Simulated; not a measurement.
**C₃H₆OS with the probe K+: a probe moved round a molecule**

How does the energy of C₃H₆OS (SMILES COCC=S) with the probe K+ change over two coordinates at once? A grid of runs gives the map.

Computed with an electronic-structure code. Level: RHF/def2-SVP.

### Step 1. The starting structure

SMILES `COCC=S`, 11 atoms, charge 0, spin multiplicity 1.

Atoms are counted from 1 here; the program's logs count them from 0.

Bond lengths: C1–O2 1.414 Å, C1–H6 1.117 Å, C1–H7 1.107 Å, C1–H8 1.117 Å, O2–C3 1.407 Å, C3–C4 1.510 Å, C3–H9 1.118 Å, C3–H10 1.116 Å, C4–S5 1.628 Å, C4–H11 1.115 Å. Angles: O2–C1–H6 111.9°, O2–C1–H7 107.4°, O2–C1–H8 112.6°, H6–C1–H7 108.7°, H6–C1–H8 107.6°, H7–C1–H8 108.4°, C1–O2–C3 113.0°, O2–C3–C4 113.7°, O2–C3–H9 113.0°, O2–C3–H10 106.4°, C4–C3–H9 109.8°, C4–C3–H10 106.7°, H9–C3–H10 106.8°, C3–C4–S5 125.7°, C3–C4–H11 113.0°, S5–C4–H11 121.3°.

Geometry (Å):

```
C    -1.4051    0.4349   -0.4921
O    -0.6527   -0.7615   -0.5238
C     0.7258   -0.5483   -0.3389
C     1.0996   -0.1989    1.0816
S     2.3833    0.6943    1.5334
H    -1.0864    1.1483   -1.2903
H    -2.4653    0.1639   -0.6601
H    -1.3270    0.9656    0.4873
H     1.1486    0.2136   -1.0397
H     1.2287   -1.5161   -0.5731
H     0.4159   -0.6528    1.8363
```

This geometry comes from a loose relaxation at PBE in a small basis, which is not shown.

### Step 2. Geometry optimisation

input.yaml

```yaml
crystal:
  periodic: [false, false, false]
  atoms:
    - { symbol: C, position_ang: [-1.405144, 0.434898, -0.492111] }
    - { symbol: O, position_ang: [-0.652698, -0.761518, -0.523754] }
    - { symbol: C, position_ang: [0.725831, -0.548294, -0.338924] }
    - { symbol: C, position_ang: [1.099581, -0.198871, 1.081615] }
    - { symbol: S, position_ang: [2.383325, 0.694345, 1.533445] }
    - { symbol: H, position_ang: [-1.086402, 1.148329, -1.290267] }
    - { symbol: H, position_ang: [-2.465325, 0.163941, -0.66013] }
    - { symbol: H, position_ang: [-1.327045, 0.965647, 0.48729] }
    - { symbol: H, position_ang: [1.148617, 0.213593, -1.039662] }
    - { symbol: H, position_ang: [1.228737, -1.516149, -0.57312] }
    - { symbol: H, position_ang: [0.415923, -0.652822, 1.836319] }
basis:
  gaussian: { orbitals: def2-SVP }
hamiltonian:
  xc: hf
output:
  forces: true
relax:
  f_tol: 0.003
  max_steps: 120
```

The run is started by

```console
dft run input.yaml --threads 1 --pin off --max-ram 2560MiB --backend cpu --events-out ev --progress --plain --runs-dir out
```

What it wrote, shortened:

```text
Warning: RAYON_NUM_THREADS=1 ignored (pool sized by the plan → 1); use --threads N
[...]
Functional definition: HF
[...]
1141 factors; integrals over basis functions are off by at most 3.3e-4 eV
[...]
mean field -16032.03528263 eV, -589.1664297329 hartree, gradient 2.2e-5 eV, S^2 0.000000; 0 other end points of the search recorded, 0 dependent functions left out
[...]
reference -16032.03528263 eV, -589.1664297329 hartree; 24, 24 occupied and 80, 80 virtual orbitals, 1141 factors
relax step   1: F+E_penalty+E_count = -16032.03528263 eV  Δ(F+E_penalty+E_count) = +0.000e0 eV  max|allowed force component| = 1.344e0 eV/Å  Δτ_max = 0.0000 Å  (43 SCF iters, accepted)
[...]
relax step   3: F+E_penalty+E_count = -16032.11645432 eV  Δ(F+E_penalty+E_count) = +1.742e-2 eV  max|allowed force component| = 7.782e-1 eV/Å  Δτ_max = 0.0605 Å  (40 SCF iters, rejected (line search))
[...]
relax step   5: F+E_penalty+E_count = -16032.14349040 eV  Δ(F+E_penalty+E_count) = +1.155e-3 eV  max|allowed force component| = 1.406e-1 eV/Å  Δτ_max = 0.0564 Å  (39 SCF iters, rejected (line search))
[...]
relax step   7: F+E_penalty+E_count = -16032.14629271 eV  Δ(F+E_penalty+E_count) = -8.891e-5 eV  max|allowed force component| = 1.142e-2 eV/Å  Δτ_max = 0.0116 Å  (32 SCF iters, accepted)
[...]
relax step   9: F+E_penalty+E_count = -16032.14632714 eV  Δ(F+E_penalty+E_count) = -6.547e-6 eV  max|allowed force component| = 3.091e-3 eV/Å  Δτ_max = 0.0045 Å  (29 SCF iters, accepted)
[...]
relax step  11: F+E_penalty+E_count = -16032.14632845 eV  Δ(F+E_penalty+E_count) = -1.314e-6 eV  max|allowed force component| = 1.129e-3 eV/Å  Δτ_max = 0.0013 Å  (27 SCF iters, accepted)
1141 factors; integrals over basis functions are off by at most 3.0e-4 eV
mean field -16032.14632845 eV, -589.1705105915 hartree, gradient 7.9e-5 eV, S^2 0.000000; 1 other end points of the search recorded, 0 dependent functions left out
[...]
reference -16032.14632845 eV, -589.1705105915 hartree; 24, 24 occupied and 80, 80 virtual orbitals, 1141 factors
Total energy: -16032.14632845 eV, -589.1705105915 hartree
Atom 0 at    -1.411138     0.440132    -0.509684 Å, force     0.000434    -0.000472    -0.000039 eV/Å
Atom 1 at    -0.638814    -0.717006    -0.474828 Å, force    -0.000692     0.000103    -0.000246 eV/Å
Atom 2 at     0.724535    -0.530265    -0.324732 Å, force    -0.000605     0.000171    -0.000258 eV/Å
Atom 3 at     1.117190    -0.221283     1.097507 Å, force     0.001129     0.000481     0.000343 eV/Å
Atom 4 at     2.391039     0.635816     1.549165 Å, force    -0.000662    -0.000641    -0.000235 eV/Å
Atom 5 at    -1.122156     1.087261    -1.343631 Å, force     0.000025    -0.000147     0.000019 eV/Å
Atom 6 at    -2.448123     0.141246    -0.642056 Å, force     0.000315     0.000180     0.000174 eV/Å
Atom 7 at    -1.330576     1.016675     0.417361 Å, force    -0.000206     0.000009    -0.000072 eV/Å
Atom 8 at     1.112720     0.242370    -0.993915 Å, force     0.000044     0.000097    -0.000092 eV/Å
Atom 9 at     1.208408    -1.472094    -0.593420 Å, force     0.000341     0.000193     0.000183 eV/Å
Atom 10 at     0.462316    -0.679751     1.838934 Å, force    -0.000125     0.000025     0.000221 eV/Å
Dipole moment:    -0.301209     0.022061    -0.176667 e Å
```

Run time: 50 s. Hardware: 1 thread of Arm Neoverse N1, shared host; peak memory 0.2 GiB.

Along the way: (the energy doesn't fall at every step)

```csv
step,energy from step 1 (eV),largest force component (eV/Å)
1,0.0000,1.3436
2,-0.0986,0.4806
3,-0.0812,0.7782
4,-0.1094,0.1016
5,-0.1082,0.1406
6,-0.1109,0.0212
7,-0.1110,0.0114
8,-0.1110,0.0051
9,-0.1110,0.0031
10,-0.1110,0.0150
11,-0.1110,0.0011
```

Distances of close pairs at the start and the end, largest changes first:

```
  bond  before (Å)  after (Å)  change (Å)
 C4–S5       1.628      1.600      -0.027
 C3–H9       1.118      1.093      -0.025
C4–H11       1.115      1.090      -0.025
C3–H10       1.116      1.092      -0.023
 O2–C3       1.407      1.384      -0.023
 C1–H6       1.117      1.094      -0.023
 C1–O2       1.414      1.392      -0.022
 C1–H8       1.117      1.095      -0.022
```

### Step 3. Reference: K+ by itself, as typed

input.yaml

```yaml
crystal:
  periodic: [false, false, false]
  atoms:
    - { symbol: K, position_ang: [0.0, 0.0, 0.0] }
total_charge: 1
basis:
  gaussian: { orbitals: def2-SVP }
hamiltonian:
  xc: hf
```

The run is started by

```console
dft run input.yaml --threads 1 --pin off --max-ram 2560MiB --backend cpu --events-out ev --progress --plain --runs-dir out
```

What it wrote:

```text
Warning: RAYON_NUM_THREADS=1 ignored (pool sized by the plan → 1); use --threads N
Engine: dft, aarch64-unknown-linux-gnu
[... 1 set-up line as earlier in the session ...]
  exchange = exact_x
  correlation = 0
145 factors; integrals over basis functions are off by at most 2.5e-4 eV
mean field evaluation 1: about -16297.7472 eV, gradient 1.1e-1 eV
mean field evaluation 2: about -16297.7472 eV, gradient 1.1e-1 eV
mean field evaluation 4: about -16297.7472 eV, gradient 8.8e-5 eV
mean field -16297.74722558 eV, -598.9311635303 hartree, gradient 8.8e-5 eV, S^2 0.000000; 0 other end points of the search recorded, 0 dependent functions left out
reference -16297.74722558 eV, -598.9311635303 hartree; 9, 9 occupied and 15, 15 virtual orbitals, 145 factors
Total energy: -16297.74722558 eV, -598.9311635303 hartree
```

It took 0.12 s on 1 thread of Arm Neoverse N1, shared host; peak memory 0.056 GiB.

### Step 4. The grid

The probe is moved over a plane parallel to the molecule's main plane, 4.59 Å above it (x and y are the axes of that plane, centred on the molecule).

- x of the probe's K atom: 21 values from −4.10 to 4.10 Å
- y of the probe's K atom: 17 values from −3.28 to 3.28 Å

Nothing else is relaxed (molecule and probe rigid). Energies count from molecule and probe far apart, each relaxed in its own basis (no counterpoise correction). Points are written as (first, second).

The probe K+ moves over a plane: parallel to the molecule's main plane, 4.59 Å above it. The molecule is turned into the frame of its main axes, as the inputs below show.

Of the runs on the grid, 3 are shown in the steps below; the others differ only in the two coordinates.

### Step 5. Grid point (3.69 Å, 0.82 Å)

input.yaml

```yaml
crystal:
  periodic: [false, false, false]
  atoms:
    - { symbol: C, position_ang: [1.898366, -0.821218, -0.093798] }
    - { symbol: O, position_ang: [1.374706, 0.438201, 0.182455] }
    - { symbol: C, position_ang: [0.126367, 0.70519, -0.35279] }
    - { symbol: C, position_ang: [-0.991983, 0.06489, 0.429336] }
    - { symbol: S, position_ang: [-2.407457, -0.387063, -0.165203] }
    - { symbol: H, position_ang: [2.01468, -0.977053, -1.170804] }
    - { symbol: H, position_ang: [2.876978, -0.88235, 0.376069] }
    - { symbol: H, position_ang: [1.270166, -1.624418, 0.304368] }
    - { symbol: H, position_ang: [0.056814, 0.416743, -1.40513] }
    - { symbol: H, position_ang: [-0.021565, 1.78611, -0.297145] }
    - { symbol: H, position_ang: [-0.775423, -0.038205, 1.492934] }
    - { symbol: K, position_ang: [3.69, 0.82, 4.59] }
total_charge: 1
basis:
  gaussian: { orbitals: def2-SVP }
hamiltonian:
  xc: hf
output:
  forces: true
```

The run is started by

```console
dft run input.yaml --threads 1 --pin off --max-ram 2560MiB --backend cpu --events-out ev --progress --plain --runs-dir out
```

What it wrote, shortened:

```text
Warning: RAYON_NUM_THREADS=1 ignored (pool sized by the plan → 1); use --threads N
[...]
[... 1 set-up line as earlier in the session ...]
[...]
1264 factors; integrals over basis functions are off by at most 1.5e-3 eV
[...]
mean field -32329.94965214 eV, -1188.1037356892 hartree, gradient 6.1e-5 eV, S^2 0.000000; 0 other end points of the search recorded, 0 dependent functions left out
[...]
reference -32329.94965214 eV, -1188.1037356892 hartree; 33, 33 occupied and 95, 95 virtual orbitals, 1264 factors
Total energy: -32329.94965214 eV, -1188.1037356892 hartree
Atom 0 at     1.898366    -0.821218    -0.093798 Å, force    -0.099171    -0.059939    -0.140821 eV/Å
Atom 1 at     1.374706     0.438201     0.182455 Å, force     0.287467     0.000079     0.319272 eV/Å
Atom 2 at     0.126367     0.705190    -0.352790 Å, force    -0.307459     0.102219    -0.142883 eV/Å
Atom 3 at    -0.991983     0.064890     0.429336 Å, force    -0.171572    -0.078007    -0.127302 eV/Å
Atom 4 at    -2.407457    -0.387063    -0.165203 Å, force     0.175980     0.048769     0.095182 eV/Å
Atom 5 at     2.014680    -0.977053    -1.170804 Å, force     0.029683    -0.012194     0.067893 eV/Å
Atom 6 at     2.876978    -0.882350     0.376069 Å, force     0.081207    -0.021999    -0.027902 eV/Å
Atom 7 at     1.270166    -1.624418     0.304368 Å, force    -0.000529    -0.001869    -0.016957 eV/Å
Atom 8 at     0.056814     0.416743    -1.405130 Å, force     0.033417     0.014707     0.033307 eV/Å
Atom 9 at    -0.021565     1.786110    -0.297145 Å, force     0.026324    -0.005220    -0.034182 eV/Å
Atom 10 at    -0.775423    -0.038205     1.492934 Å, force    -0.023191    -0.006145     0.037544 eV/Å
Atom 11 at     3.690000     0.820000     4.590000 Å, force    -0.032157     0.019598    -0.063151 eV/Å
Dipole moment:     3.062033     0.554366     3.153612 e Å
```

Run time: 6.1 s. Hardware: 1 thread of Arm Neoverse N1, shared host; peak memory 0.26 GiB.

Energy on the map's scale: −452 cm⁻¹.

### Step 6. Grid point (−4.10 Å, −0.82 Å)

input.yaml, as its differences from that of step 5:

```diff
@@ -14,3 +14,3 @@
     - { symbol: H, position_ang: [-0.775423, -0.038205, 1.492934] }
-    - { symbol: K, position_ang: [3.69, 0.82, 4.59] }
+    - { symbol: K, position_ang: [-4.1, -0.82, 4.59] }
 total_charge: 1
```

The run is started by

```console
dft run input.yaml --threads 1 --pin off --max-ram 2560MiB --backend cpu --events-out ev --progress --plain --runs-dir out
```

What it wrote, shortened:

```text
Warning: RAYON_NUM_THREADS=1 ignored (pool sized by the plan → 1); use --threads N
[...]
[... 1 set-up line as earlier in the session ...]
[...]
1264 factors; integrals over basis functions are off by at most 1.5e-3 eV
[...]
mean field -32330.08254042 eV, -1188.1086192434 hartree, gradient 1.4e-5 eV, S^2 0.000000; 0 other end points of the search recorded, 0 dependent functions left out
[...]
reference -32330.08254042 eV, -1188.1086192434 hartree; 33, 33 occupied and 95, 95 virtual orbitals, 1264 factors
Total energy: -32330.08254042 eV, -1188.1086192434 hartree
Atom 0 at     1.898366    -0.821218    -0.093798 Å, force     0.128459    -0.079724    -0.095257 eV/Å
Atom 1 at     1.374706     0.438201     0.182455 Å, force    -0.266354     0.072211     0.072786 eV/Å
Atom 2 at     0.126367     0.705190    -0.352790 Å, force     0.227757    -0.039303    -0.025458 eV/Å
Atom 3 at    -0.991983     0.064890     0.429336 Å, force     0.155300     0.086816    -0.008346 eV/Å
Atom 4 at    -2.407457    -0.387063    -0.165203 Å, force    -0.240610    -0.067563     0.188781 eV/Å
Atom 5 at     2.014680    -0.977053    -1.170804 Å, force    -0.002645     0.005021     0.036869 eV/Å
Atom 6 at     2.876978    -0.882350     0.376069 Å, force    -0.018780     0.004817    -0.012891 eV/Å
Atom 7 at     1.270166    -1.624418     0.304368 Å, force    -0.019051    -0.015582     0.013369 eV/Å
Atom 8 at     0.056814     0.416743    -1.405130 Å, force    -0.027161     0.008290     0.013993 eV/Å
Atom 9 at    -0.021565     1.786110    -0.297145 Å, force    -0.035245     0.002619    -0.006158 eV/Å
Atom 10 at    -0.775423    -0.038205     1.492934 Å, force     0.090809     0.022724    -0.023775 eV/Å
Atom 11 at    -4.100000    -0.820000     4.590000 Å, force     0.007521    -0.000326    -0.153915 eV/Å
Dipole moment:    -2.195857    -0.547374     3.132527 e Å
```

Run time: 6.3 s. Hardware: 1 thread of Arm Neoverse N1, shared host; peak memory 0.26 GiB.

That is −1524 cm⁻¹ from the zero.

### Step 7. Grid point (1.23 Å, −0.41 Å)

input.yaml, as its differences from that of step 6:

```diff
@@ -14,3 +14,3 @@
     - { symbol: H, position_ang: [-0.775423, -0.038205, 1.492934] }
-    - { symbol: K, position_ang: [-4.1, -0.82, 4.59] }
+    - { symbol: K, position_ang: [1.23, -0.41, 4.59] }
 total_charge: 1
```

The run is started by

```console
dft run input.yaml --threads 1 --pin off --max-ram 2560MiB --backend cpu --events-out ev --progress --plain --runs-dir out
```

What it wrote, shortened:

```text
Warning: RAYON_NUM_THREADS=1 ignored (pool sized by the plan → 1); use --threads N
[...]
[... 1 set-up line as earlier in the session ...]
[...]
1264 factors; integrals over basis functions are off by at most 1.5e-3 eV
[...]
mean field -32329.93513693 eV, -1188.1032022649 hartree, gradient 5.7e-5 eV, S^2 0.000000; 0 other end points of the search recorded, 0 dependent functions left out
[...]
reference -32329.93513693 eV, -1188.1032022649 hartree; 33, 33 occupied and 95, 95 virtual orbitals, 1264 factors
Total energy: -32329.93513693 eV, -1188.1032022649 hartree
Atom 0 at     1.898366    -0.821218    -0.093798 Å, force     0.074034    -0.033697    -0.181966 eV/Å
Atom 1 at     1.374706     0.438201     0.182455 Å, force     0.086063    -0.051612     0.423031 eV/Å
Atom 2 at     0.126367     0.705190    -0.352790 Å, force    -0.177192     0.147922    -0.139233 eV/Å
Atom 3 at    -0.991983     0.064890     0.429336 Å, force    -0.259359    -0.093840    -0.365679 eV/Å
Atom 4 at    -2.407457    -0.387063    -0.165203 Å, force     0.221679     0.048080     0.200224 eV/Å
Atom 5 at     2.014680    -0.977053    -1.170804 Å, force     0.011087    -0.025065     0.089374 eV/Å
Atom 6 at     2.876978    -0.882350     0.376069 Å, force     0.065129     0.004195    -0.047734 eV/Å
Atom 7 at     1.270166    -1.624418     0.304368 Å, force    -0.057102    -0.044785    -0.026039 eV/Å
Atom 8 at     0.056814     0.416743    -1.405130 Å, force     0.013651     0.008861     0.051811 eV/Å
Atom 9 at    -0.021565     1.786110    -0.297145 Å, force     0.027245    -0.005355    -0.040759 eV/Å
Atom 10 at    -0.775423    -0.038205     1.492934 Å, force    -0.023102     0.000215     0.109952 eV/Å
Atom 11 at     1.230000    -0.410000     4.590000 Å, force     0.017868     0.045080    -0.072982 eV/Å
Dipole moment:     1.324475    -0.296110     3.047970 e Å
```

Run time: 6.7 s. Hardware: 1 thread of Arm Neoverse N1, shared host; peak memory 0.26 GiB.

That is −335 cm⁻¹ from the zero.

### Step 8. The map

357 points were computed. Energies in cm⁻¹, from molecule and probe far apart, each relaxed in its own basis (no counterpoise correction); the table lists every other line.

```tsv
y of the probe's K atom (Å) ↓, x of the probe's K atom (Å) →	−4.10	−3.28	−2.46	−1.64	−0.82	0.00	0.82	1.64	2.46	3.28	4.10
3.28	−437	−360	−257	−171	−151	−221	−347	−455	−490	−447	−356
2.46	−637	−548	−399	−254	−208	−307	−490	−634	−656	−562	−417
1.64	−904	−808	−593	−353	−246	−359	−595	−765	−765	−621	−425
0.82	−1197	−1099	−814	−453	−237	−317	−569	−743	−726	−558	−349
0.00	−1432	−1341	−1011	−553	−215	−195	−388	−532	−509	−363	−188
−0.82	−1524	−1447	−1115	−632	−219	−71	−138	−215	−194	−97	14
−1.64	−1438	−1372	−1074	−629	−215	18	74	73	96	146	199
−2.46	−1213	−1150	−902	−534	−173	77	202	256	287	313	331
−3.28	−942	−872	−676	−394	−107	117	260	340	382	401	404
```

On the same grid, largest force on an atom (eV/Å):

| y of the probe's K atom (Å) ↓, x of the probe's K atom (Å) → | −4.10 | −3.28 | −2.46 | −1.64 | −0.82 | 0.00 | 0.82 | 1.64 | 2.46 | 3.28 | 4.10 |
| --- | --- | --- | --- | --- | --- | --- | --- | --- | --- | --- | --- |
| 3.28 | 0.27 | 0.29 | 0.30 | 0.31 | 0.32 | 0.33 | 0.34 | 0.34 | 0.33 | 0.30 | 0.28 |
| 2.46 | 0.29 | 0.31 | 0.32 | 0.33 | 0.35 | 0.37 | 0.39 | 0.40 | 0.39 | 0.36 | 0.32 |
| 1.64 | 0.30 | 0.32 | 0.34 | 0.35 | 0.42 | 0.46 | 0.43 | 0.45 | 0.44 | 0.41 | 0.37 |
| 0.82 | 0.31 | 0.33 | 0.34 | 0.38 | 0.51 | 0.54 | 0.49 | 0.48 | 0.48 | 0.45 | 0.41 |
| 0.00 | 0.30 | 0.32 | 0.32 | 0.40 | 0.53 | 0.57 | 0.52 | 0.47 | 0.48 | 0.47 | 0.43 |
| −0.82 | 0.31 | 0.33 | 0.31 | 0.35 | 0.48 | 0.52 | 0.48 | 0.44 | 0.47 | 0.47 | 0.44 |
| −1.64 | 0.30 | 0.31 | 0.30 | 0.26 | 0.36 | 0.41 | 0.39 | 0.41 | 0.45 | 0.45 | 0.43 |
| −2.46 | 0.26 | 0.27 | 0.26 | 0.22 | 0.25 | 0.29 | 0.32 | 0.38 | 0.42 | 0.43 | 0.42 |
| −3.28 | 0.21 | 0.22 | 0.20 | 0.18 | 0.22 | 0.25 | 0.31 | 0.35 | 0.39 | 0.40 | 0.39 |

### Step 9. What came out

```
                       quantity                                                                             value
                   lowest point                                                    (−4.10 Å, −0.82 Å), −1524 cm⁻¹
         highest computed point                                     (3.69 Å, −3.28 Å), 1929 cm⁻¹ above the lowest
largest force on an atom (eV/Å)  0.18 at (−1.64 Å, −3.28 Å) to 0.57 at (0.00 Å, 0.00 Å); 0.31 at the lowest point
        time for the whole task                                                   40 min on 1 thread, shared host
```

**Reading.** The lowest computed point is at (−4.10 Å, −0.82 Å), −1524 cm⁻¹ from molecule and probe far apart, each relaxed in its own basis (no counterpoise correction). The highest computed point, (3.69 Å, −3.28 Å), lies 1929 cm⁻¹ above the lowest. No counterpoise correction was made, so wells between separate parts tend to come out somewhat too deep.
